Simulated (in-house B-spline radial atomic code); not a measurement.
# Au⁷²⁺: binding energies from hole states

How tightly is each shell of Au⁷²⁺ bound, and how much do the other electrons relax when one leaves?

Program: in-house B-spline radial atomic code version 1. Level of theory: Dirac-Hartree-Fock, average of configuration, Fermi nucleus, basis-set limit. These are calculated values, not measurements, unless marked.

## (1) The atom as given

- element: gold (Z = 79)
- charge: +72
- electrons: 7
- configuration: [He] 2s2 2p3
- Hamiltonian: Dirac-Coulomb
- nucleus: Fermi, rms radius 5.437 fm

Outer shells as boxes (Hund's rule):

[He] 2s2 2p3
```
[He] core
2s [↑↓]
2p [↑ ][↑ ][↑ ]
```

The boxes draw the filling by Hund's rule, which heavy ions in jj coupling don't follow; these runs average over all states of the configuration.

Settings, as recorded:

```ini
Z = 79
electrons = 7.0
configuration = [He] 2s2 2p3
hamiltonian = dirac
method = hf
spin_polarised = False
nucleus = fermi
rms_radius = 5.4371
mass_number = 197
atomic_mass = 196.966570103
speed_of_light = 137.035999084
```

This reference run was done before. Its total energy is -10710.776875 hartree, and its levels are (the highest eight at most):

| orbital | occupation | energy (eV) | <r> (bohr) |
| --- | --- | --- | --- |
| 1s1/2 | 2 | -89269.1 | 0.01682 |
| 2s1/2 | 2 | -21519.1 | 0.06845 |
| 2p1/2 | 1 | -21163.7 | 0.05609 |
| 2p3/2 | 2 | -19198.2 | 0.06398 |

## (2) The 1s hole

Changes to the settings of step 1:

```diff
@@ -1,4 +1,4 @@
 Z = 79
-electrons = 7.0
-configuration = [He] 2s2 2p3
+electrons = 6.0
+configuration = 1s1 2s2 2p3
 hamiltonian = dirac
```

The program writes no log. Results of the run, from its result record (rounded, main fields):

```text
{
  "status": "converged",
  "iterations": 7,
  "energy [hartree]": {"total": -7430.76611549, "kinetic": 8927.33373335, "nuclear": -16587.9101389, "coulomb": 265.702284595, "exact_exchange": -35.8919945464},
  "breit [hartree]": {"gaunt": 3.448279, "retardation": -0.4572538, "frequency_dependence": -0.09684912},
  "qed [hartree]": {"self_energy": 9.938782, "uehling": -2.033866, "wichmann_kroll": 0.08853571},
  "recoil [hartree]": 0.01824969,
  "total_with_corrections [hartree]": -7419.86023862,
  "orbitals [hartree, bohr; first row names the columns]": [
    ["name", "occ", "eps", "<r>"],
    ["1s1/2", 1.0, -3336.2173, 0.016775],
    ["2s1/2", 2.0, -808.59484, 0.067782],
    ["2p1/2", 1.0, -799.47559, 0.055289],
    ["2p3/2", 2.0, -724.03665, 0.063206]
  ],
  "sum_r [bohr^k]": {"-1": 209.999, "1": 0.3340383, "2": 0.02482045},
  "energy_minus_base [hartree]": 3280.01076,
  "energy_minus_base_with_corrections [hartree]": 3265.37816
}
```

Wall time 0.16 s (1 thread, shared host).

energy_minus_base is the energy less that of the reference run.

## (3) The 2s hole

Changes to the settings of step 2:

```diff
@@ -2,3 +2,3 @@
 electrons = 6.0
-configuration = 1s1 2s2 2p3
+configuration = 1s2 2s1 2p3
 hamiltonian = dirac
```

Results of the run:

```text
{
  "status": "converged",
  "iterations": 7,
  "energy [hartree]": {"total": -9920.02270663, "kinetic": 11912.8130156, "nuclear": -22126.0060765, "coulomb": 370.140439923, "exact_exchange": -76.9700855958},
  "breit [hartree]": {"gaunt": 11.90292, "retardation": -0.7900307, "frequency_dependence": -0.1989624},
  "qed [hartree]": {"self_energy": 15.82416, "uehling": -3.304544, "wichmann_kroll": 0.1443851},
  "recoil [hartree]": 0.02286708,
  "total_with_corrections [hartree]": -9896.42191051,
  "orbitals [hartree, bohr; first row names the columns]": [
    ["name", "occ", "eps", "<r>"],
    ["1s1/2", 2.0, -3298.269, 0.016818],
    ["2s1/2", 1.0, -803.98362, 0.068171],
    ["2p1/2", 1.0, -790.81304, 0.055816],
    ["2p3/2", 2.0, -717.75888, 0.063664]
  ],
  "sum_r [bohr^k]": {"-1": 280.117, "1": 0.2849512, "2": 0.0199953},
  "energy_minus_base [hartree]": 790.754168,
  "energy_minus_base_with_corrections [hartree]": 788.816487
}
```

Wall time 0.16 s (1 thread, shared host).

## (4) The 2p hole

Changes to the settings of step 3:

```diff
@@ -2,3 +2,3 @@
 electrons = 6.0
-configuration = 1s2 2s1 2p3
+configuration = 1s2 2s2 2p2
 hamiltonian = dirac
```

Results of the run:

```text
{
  "status": "converged",
  "iterations": 7,
  "energy [hartree]": {"total": -9981.24964947, "kinetic": 12104.9237846, "nuclear": -22373.0225741, "coulomb": 372.536647729, "exact_exchange": -85.6875076827},
  "breit [hartree]": {"gaunt": 11.61725, "retardation": -0.6615744, "frequency_dependence": -0.1179439},
  "qed [hartree]": {"self_energy": 16.846, "uehling": -3.524996, "wichmann_kroll": 0.1536131},
  "recoil [hartree]": 0.02461103,
  "total_with_corrections [hartree]": -9956.91268856,
  "orbitals [hartree, bohr; first row names the columns]": [
    ["name", "occ", "eps", "<r>"],
    ["1s1/2", 2.0, -3300.0513, 0.016809],
    ["2s1/2", 2.0, -803.32345, 0.068173],
    ["2p1/2", 0.66667, -792.48708, 0.055778],
    ["2p3/2", 1.3333, -719.49467, 0.063596]
  ],
  "sum_r [bohr^k]": {"-1": 283.2467, "1": 0.2919444, "2": 0.02095989},
  "energy_minus_base [hartree]": 729.527226,
  "energy_minus_base_with_corrections [hartree]": 728.325709
}
```

Wall time 0.14 s (1 thread, shared host).

## (5) Binding energies

| hole | ΔSCF (eV) | with Breit, QED, recoil (eV) | −ε of the parent (eV) | −ε less ΔSCF (eV) |
| --- | --- | --- | --- | --- |
| 1s | 89253.6 | 88855.5 | 89269.1 | 15.45 |
| 2s | 21517.5 | 21464.8 | 21519.1 | 1.57 |
| 2p | 19851.4 | 19818.8 | - | - |

**Reading.** Koopmans' values overshoot, as they freeze the orbitals; relaxation lowers the cost by 15.4 eV for 1s and 1.57 eV for 2s. A dash stands where an open shell is averaged over j, so that no single parent level belongs to the hole. Values are for the free ion, measured from the vacuum level.
